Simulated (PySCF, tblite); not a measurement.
# C4H15GeNSi: geometry, infrared bands and NMR shifts

Wanted: the infrared bands and NMR shifts of C4H15GeNSi (`C[CH2][GeH2][SiH2]CCN`), by calculation.

Programs: tblite 0.8.0 and PySCF 2.14.0, with density-fitted response routines of our own. Each step states its level of theory. These are calculated values for one molecule in the gas phase, unless marked as measured. Atoms count from 0, in the outputs and in this text.

## Step 1: The starting structure

22 atoms, charge 0, multiplicity 1; geometry from: force field or distance geometry start.

Bonds of the start (Å): C0–C1 1.51, C1–Ge2 1.97, Ge2–Si3 2.30, Si3–C4 1.86, C4–C5 1.52, C5–N6 1.47, C0–H7 1.11, C0–H8 1.11, C0–H9 1.11, C1–H10 1.11, C1–H11 1.11, Ge2–H12 1.56, Ge2–H13 1.55, Si3–H14 1.46, Si3–H15 1.49, C4–H16 1.11, C4–H17 1.12, C5–H18 1.11, C5–H19 1.12, N6–H20 1.04, N6–H21 1.05.

## Step 2: Geometry optimisation with GFN2-xTB

The job: settings as JSON, then the geometry in Å.

```
{"job": {"kind": "relax", "xc": "GFN2-xTB", "basis": "xTB"}, "charge": 0, "multiplicity": 1}
C     -3.021400     1.330600    -0.639800
C     -1.862900     0.380500    -0.800500
Ge    -1.429000    -0.464500     0.921000
Si     0.357900    -1.879200     0.617500
C      1.736000    -0.991500    -0.265900
C      2.243400     0.195700     0.540500
N      3.346500     0.855100    -0.164200
H     -3.250600     1.806900    -1.615200
H     -3.924900     0.781600    -0.287200
H     -2.783400     2.132000     0.094400
H     -0.968400     0.928900    -1.151100
H     -2.115800    -0.417600    -1.526200
H     -2.669600    -1.257600     1.438500
H     -1.056000     0.636200     1.941400
H     -0.072000    -3.031100    -0.177400
H      0.835800    -2.351400     1.947700
H      2.566600    -1.704100    -0.449600
H      1.346900    -0.642700    -1.252100
H      1.424900     0.929100     0.721100
H      2.619400    -0.163200     1.535800
H      2.950400     1.336700    -1.000000
H      3.715700     1.608900     0.463100
```

Run with:

```
$ OMP_NUM_THREADS=1 python probes_run.py task.json out
```

One launch serves the whole session: the jobs run in the order shown.

Output:

```text
step      E/eV     max force
  0    -619.08737    1.219
  1    -619.20863    0.585
  2    -619.25953    0.426
  3    -619.28726    0.355
  4    -619.31279    0.309
  5    -619.32921    0.244
  6    -619.34510    0.293
  7    -619.35820    0.258
  8    -619.36804    0.182
  9    -619.37326    0.147
 10    -619.37597    0.107
 11    -619.37816    0.100
 12    -619.38065    0.140
 13    -619.38277    0.119
 14    -619.38409    0.069
 15    -619.38482    0.058
 16    -619.38537    0.060
 17    -619.38587    0.054
 18    -619.38633    0.044
 19    -619.38674    0.037
 20    -619.38711    0.041
 21    -619.38749    0.048
 22    -619.38784    0.047
 23    -619.38812    0.034
 24    -619.38833    0.035
 25    -619.38851    0.029
 26    -619.38873    0.043
 27    -619.38903    0.046
 28    -619.38938    0.046
 29    -619.38972    0.034
 30    -619.39003    0.045
 31    -619.39034    0.049
 32    -619.39068    0.049
 33    -619.39098    0.044
 34    -619.39122    0.043
 35    -619.39142    0.053
 36    -619.39165    0.045
 37    -619.39192    0.056
 38    -619.39218    0.048
 39    -619.39239    0.044
 40    -619.39257    0.046
 41    -619.39273    0.033
 42    -619.39289    0.037
 43    -619.39304    0.025
 44    -619.39319    0.033
 45    -619.39337    0.033
 46    -619.39359    0.043
 47    -619.39381    0.040
 48    -619.39400    0.030
 49    -619.39414    0.028
 50    -619.39425    0.025
 51    -619.39434    0.024
 52    -619.39445    0.025
 53    -619.39457    0.027
 54    -619.39470    0.042
 55    -619.39486    0.051
 56    -619.39502    0.044
 57    -619.39515    0.026
 58    -619.39524    0.020
 59    -619.39531    0.019
 60    -619.39539    0.021
 61    -619.39549    0.025
 62    -619.39560    0.026
 63    -619.39568    0.022
 64    -619.39574    0.017
 65    -619.39580    0.025
 66    -619.39589    0.027
 67    -619.39598    0.027
 68    -619.39604    0.022
 69    -619.39609    0.016
 70    -619.39613    0.019
 71    -619.39618    0.017
 72    -619.39623    0.021
 73    -619.39628    0.017
 74    -619.39633    0.020
 75    -619.39640    0.026
 76    -619.39647    0.021
 77    -619.39652    0.021
 78    -619.39657    0.013
 79    -619.39662    0.022
 80    -619.39668    0.025
 81    -619.39676    0.019
 82    -619.39683    0.017
 83    -619.39689    0.014
 84    -619.39693    0.015
 85    -619.39697    0.013
 86    -619.39700    0.012
 87    -619.39703    0.011
 88    -619.39707    0.018
 89    -619.39711    0.018
 90    -619.39715    0.014
 91    -619.39721    0.017
 92    -619.39727    0.019
 93    -619.39734    0.018
 94    -619.39740    0.016
 95    -619.39745    0.016
 96    -619.39751    0.017
 97    -619.39758    0.018
 98    -619.39765    0.021
 99    -619.39770    0.016
100    -619.39774    0.014
101    -619.39778    0.014
102    -619.39782    0.014
103    -619.39787    0.014
104    -619.39791    0.014
105    -619.39795    0.015
106    -619.39798    0.013
107    -619.39801    0.013
108    -619.39802    0.013
109    -619.39804    0.012
110    -619.39806    0.012
111    -619.39809    0.015
112    -619.39811    0.012
113    -619.39812    0.006
```

Along the way: (not every step is listed)

```
step  energy from step 0 (eV)  largest force (eV/Å)
   0                   0.0000                1.2192
   1                  -0.1213                0.5854
   2                  -0.1722                0.4262
   3                  -0.1999                0.3548
   4                  -0.2254                0.3087
   5                  -0.2418                0.2436
   6                  -0.2577                0.2926
   7                  -0.2708                0.2584
   8                  -0.2807                0.1820
  18                  -0.2990                0.0440
  28                  -0.3020                0.0459
  38                  -0.3048                0.0479
  48                  -0.3066                0.0301
  58                  -0.3079                0.0197
  68                  -0.3087                0.0216
  78                  -0.3092                0.0132
  88                  -0.3097                0.0181
  98                  -0.3103                0.0214
 108                  -0.3107                0.0128
 109                  -0.3107                0.0121
 110                  -0.3107                0.0124
 111                  -0.3107                0.0154
 112                  -0.3107                0.0121
 113                  -0.3107                0.0057
```

Distances of close pairs at the start and the end, largest changes first:

```
   bond  before (Å)  after (Å)  change (Å)
Ge2–Si3       2.299      2.352      +0.053
Ge2–H12       1.561      1.514      -0.047
 Si3–C4       1.862      1.902      +0.040
 N6–H21       1.048      1.014      -0.034
Ge2–H13       1.547      1.516      -0.031
 C5–H19       1.123      1.094      -0.029
 N6–H20       1.043      1.015      -0.028
  C0–H8       1.114      1.089      -0.026
```

The final coordinates are the input of the step that follows.

## Step 3: Harmonic vibrations with GFN2-xTB

The job: settings as JSON, then the geometry in Å.

```
{"job": {"kind": "ir", "xc": "GFN2-xTB", "basis": "xTB"}, "charge": 0, "multiplicity": 1}
C     -3.096796     1.405017    -0.588812
C     -1.900485     0.485535    -0.789242
Ge    -1.395684    -0.507611     0.861931
Si     0.423423    -1.983824     0.652914
C      1.859098    -1.078687    -0.205163
C      2.213321     0.220829     0.505267
N      3.338120     0.864285    -0.148526
H     -3.347317     1.930672    -1.509905
H     -3.967156     0.832415    -0.273034
H     -2.884876     2.144888     0.181476
H     -1.045272     1.070203    -1.135857
H     -2.121588    -0.235856    -1.579265
H     -2.661963    -1.191416     1.331673
H     -1.218859     0.540986     1.942251
H      0.060767    -3.154130    -0.155072
H      0.869868    -2.459676     1.966719
H      2.748749    -1.706224    -0.245331
H      1.590486    -0.852420    -1.240039
H      1.309797     0.862886     0.550262
H      2.514091     0.007035     1.535161
H      3.098835     1.110938    -1.103382
H      3.603030     1.713541     0.337572
```

Output:

```text
mode    cm-1     km/mol
  1      26.2      0.23
  2      45.7      1.21
  3      62.9      2.59
  4      65.2      1.13
  5      88.6      1.71
  6     134.0      0.55
  7     209.5      1.02
  8     213.4      0.53
  9     247.3      6.67
 10     272.7     42.21
 11     321.5     47.04
 12     349.7     10.56
 13     374.9      5.02
 14     424.7     20.35
 15     541.7     49.67
 16     561.4     18.32
 17     578.6      7.59
 18     633.7    503.19
 19     674.1    149.05
 20     741.6     28.88
 21     750.3     46.30
 22     773.6    136.67
 23     783.5    200.79
 24     883.0     10.28
 25     886.9    288.32
 26     948.1    155.23
 27     971.9     12.74
 28    1001.1     17.92
 29    1007.9     11.29
 30    1067.6     15.54
 31    1096.4     22.36
 32    1130.3     22.89
 33    1205.5     20.49
 34    1238.6      2.10
 35    1259.7      3.66
 36    1264.8      0.99
 37    1288.6      6.25
 38    1367.5     28.35
 39    1414.8      0.54
 40    1473.2      0.56
 41    1481.0      1.60
 42    1488.1      3.27
 43    1502.1      0.91
 44    1502.8      4.02
 45    1563.4     30.30
 46    1866.3    386.11
 47    1931.7    580.59
 48    2213.4    370.22
 49    2219.1    279.30
 50    2743.7    165.92
 51    2937.6     54.21
 52    2949.6      9.52
 53    2955.0     24.38
 54    2958.4     85.06
 55    2999.3     23.09
 56    2999.5     73.44
 57    3011.3     46.84
 58    3019.1     21.98
 59    3385.7     13.37
 60    3419.8     12.35
```

Which atoms move in the most intense modes:

```
cm⁻¹  km/mol                         atoms
 634   503.2  H15 31 %, H14 25 %, H12 18 %
 784   200.8            H14 40 %, H15 35 %
 887   288.3            H13 36 %, H12 35 %
1866   386.1            H13 63 %, H12 36 %
1932   580.6            H12 63 %, H13 36 %
2213   370.2                      H14 96 %
2219   279.3                      H15 96 %
2744   165.9                      H18 93 %
```

## Step 4: Shielding tensors: PBE0/pcSseg-1

The job, as its differences from that of step 3:

```diff
@@ -1,2 +1,2 @@
-{"job": {"kind": "ir", "xc": "GFN2-xTB", "basis": "xTB"}, "charge": 0, "multiplicity": 1}
+{"job": {"kind": "nmr", "xc": "PBE0", "basis": "pcSseg-1"}, "charge": 0, "multiplicity": 1}
 C     -3.096796     1.405017    -0.588812
```

With the program's defaults for keys left out, this is: GIAO PBE0/pcSseg-1 NMR shielding, non-relativistic, gas phase.

Output:

```text
coarse grid: 76752 points
cycle   1  E = -2581.6966658583  dE = -3.517e-01  |g| = 9.573e-01  |ddm| = 4.083e+00
cycle   2  E = -2581.6444703624  dE =  5.220e-02  |g| = 1.023e+00  |ddm| = 1.163e+00
cycle   3  E = -2581.7912108121  dE = -1.467e-01  |g| = 1.086e-01  |ddm| = 7.701e-01
cycle   4  E = -2581.7938366493  dE = -2.626e-03  |g| = 3.404e-02  |ddm| = 1.284e-01
cycle   5  E = -2581.7940848169  dE = -2.482e-04  |g| = 6.737e-03  |ddm| = 3.206e-02
cycle   6  E = -2581.7940942362  dE = -9.419e-06  |g| = 1.347e-03  |ddm| = 8.304e-03
final grid: 161368 points
cycle   7  E = -2581.7940976698  dE = -3.781e-08  |g| = 1.541e-03  |ddm| = 4.296e-03
cycle   8  E = -2581.7940973724  dE =  2.975e-07  |g| = 1.982e-03  |ddm| = 3.791e-03
cycle   9  E = -2581.7940983105  dE = -9.382e-07  |g| = 1.312e-04  |ddm| = 1.890e-03
cycle  10  E = -2581.7940983149  dE = -4.384e-09  |g| = 1.863e-05  |ddm| = 1.959e-04
cycle  11  E = -2581.7940983150  dE = -6.730e-11  |g| = 4.799e-06  |ddm| = 2.080e-05
converged SCF energy = -2581.7940983150

GIAO shielding tensors (ppm)
atom      isotropic    diamagn.    paramagn.     s11        s22        s33       span
  0 C      171.314     244.700     -73.386    160.458    164.524    188.961     28.502
  1 C      179.823     252.462     -72.638    173.470    176.054    189.946     16.476
  2 Ge    1572.770    2759.891   -1187.121   1475.306   1508.536   1734.469    259.163
  3 Si     421.183     881.192    -460.008    390.802    409.225    463.523     72.721
  4 C      171.492     253.503     -82.011    157.762    167.818    188.896     31.135
  5 C      140.128     249.567    -109.439    121.568    134.419    164.398     42.830
  6 N      221.074     312.439     -91.365    178.570    228.740    255.912     77.342
  7 H       30.162      27.401       2.761     24.687     27.146     38.654     13.966
  8 H       30.587      28.259       2.328     25.487     29.134     37.141     11.654
  9 H       30.635      29.514       1.121     25.627     29.396     36.883     11.256
 10 H       30.836      35.125      -4.289     24.230     31.161     37.117     12.887
 11 H       30.839      33.014      -2.175     24.836     30.114     37.567     12.731
 12 H       28.281      31.500      -3.220     21.477     23.396     39.968     18.491
 13 H       28.211      32.323      -4.112     22.291     23.525     38.818     16.527
 14 H       27.656      29.280      -1.624     23.714     25.592     33.661      9.947
 15 H       27.793      29.349      -1.556     23.808     25.645     33.926     10.118
 16 H       30.283      29.719       0.564     25.425     28.374     37.050     11.625
 17 H       31.073      34.160      -3.087     27.676     30.105     35.438      7.761
 18 H       28.412      35.318      -6.906     20.936     28.608     35.693     14.757
 19 H       28.999      31.347      -2.347     23.840     30.435     32.724      8.884
 20 H       31.471      31.777      -0.306     24.871     30.396     39.145     14.273
 21 H       30.663      29.703       0.960     23.143     27.361     41.486     18.343
```

It took 91 s on 1 thread of Arm Neoverse N1, shared host; peak memory 1.1 GiB.

Shifts follow as δ = σ(reference) − σ, with reference shieldings (ppm) from runs at the same level and on the same kind of geometry: 1H TMS 31.72, 13C TMS 186.9, 29Si TMS 349.2, 15N NH3 267.7, 73Ge GeMe4 1331. The references are single molecules in the gas phase, so shifts against H2O, NH3, PH3, H3PO4 or CFCl3 are not on the usual liquid scales and can be off by tens of ppm. Atoms listed in one row are averaged.

```
     atoms                              environment  σ (ppm)  δ (ppm)
        C5                      sp3 CH2 bonded to N    140.1     46.8
        C0                            methyl carbon    171.3     15.6
        C4                     sp3 CH2 bonded to Si    171.5     15.4
        C1                     sp3 CH2 bonded to Ge    179.8      7.1
  H14, H15    hydrogen on a silicon bonded to C, Ge    27.72     3.99
  H12, H13  hydrogen on a germanium bonded to C, Si    28.25     3.47
  H18, H19       hydrogen on an sp3 CH2 bonded to N    28.71     3.01
H7, H8, H9              hydrogen on a methyl carbon    30.46     1.26
  H16, H17      hydrogen on an sp3 CH2 bonded to Si    30.68     1.04
  H10, H11      hydrogen on an sp3 CH2 bonded to Ge    30.84     0.88
  H20, H21            hydrogen on an amine nitrogen    31.07     0.65
       Ge2           germanium bonded to C, Si, 2 H     1573     -242
       Si3             silicon bonded to C, Ge, 2 H    421.2    -72.0
        N6                           amine nitrogen    221.1     46.7
```

Charges from the same density, by scheme (e):

| atoms | Mulliken | IAO | Hirshfeld | ESP fit |
| --- | --- | --- | --- | --- |
| C0 | -0.26 | -0.41 | -0.12 | -0.33 |
| C1 | -0.52 | -0.47 | -0.14 | 0.13 |
| Ge2 | -0.07 | 0.31 | 0.23 | 0.11 |
| Si3 | 0.54 | 0.48 | 0.25 | 0.10 |
| C4 | -0.53 | -0.53 | -0.16 | -0.29 |
| C5 | -0.09 | -0.13 | -0.03 | 0.42 |
| N6 | -0.45 | -0.58 | -0.24 | -1.02 |

Mayer bond orders: C0–C1 1.04, C1–Ge2 0.93, Ge2–Si3 0.90, Si3–C4 0.92, C4–C5 1.03, C5–N6 1.02.

## Step 5: Results

| quantity | value |
| --- | --- |
| strongest single infrared mode (GFN2-xTB) | 1932 cm⁻¹, 581 km/mol |
| zero-point energy (GFN2-xTB) | 110.8 kcal/mol |
| 13C shifts against TMS (PBE0/pcSseg-1) | 46.8, 15.6, 15.4, 7.1 ppm |
| 1H shifts against TMS (PBE0/pcSseg-1, means over atoms taken as alike) | 3.99, 3.47, 3.01, 1.26, 1.04, 0.88, 0.65 ppm |
| 73Ge shifts against GeMe4 (PBE0/pcSseg-1) | -242 ppm |
| 29Si shifts against TMS (PBE0/pcSseg-1) | -72.0 ppm |
| 15N shifts against NH3 (PBE0/pcSseg-1) | 46.7 ppm |

**Reading.** The optimisation took 113 steps and gained 0.311 eV; among the close pairs (by a distance rule), Ge2–Si3 changed most, from 2.299 to 2.352 Å. No mode is imaginary among the 60: a minimum at this level. The strongest single mode, at 1932 cm⁻¹, moves mainly H12 and H13. GFN2-xTB is a fitted tight-binding method: band positions and strengths are rough. Its intensities can rank the bands wrongly. C5 (sp3 CH2 bonded to N) lies farthest downfield among carbon, at 46.8 ppm; pulled downfield by the heteroatom. At PBE0/pcSseg-1: The widest tensor belongs to Ge2: span 259 ppm, with a paramagnetic part of -1187 ppm. Spin-orbit coupling is left out, which matters for shieldings and couplings at and beside the heavy atoms.
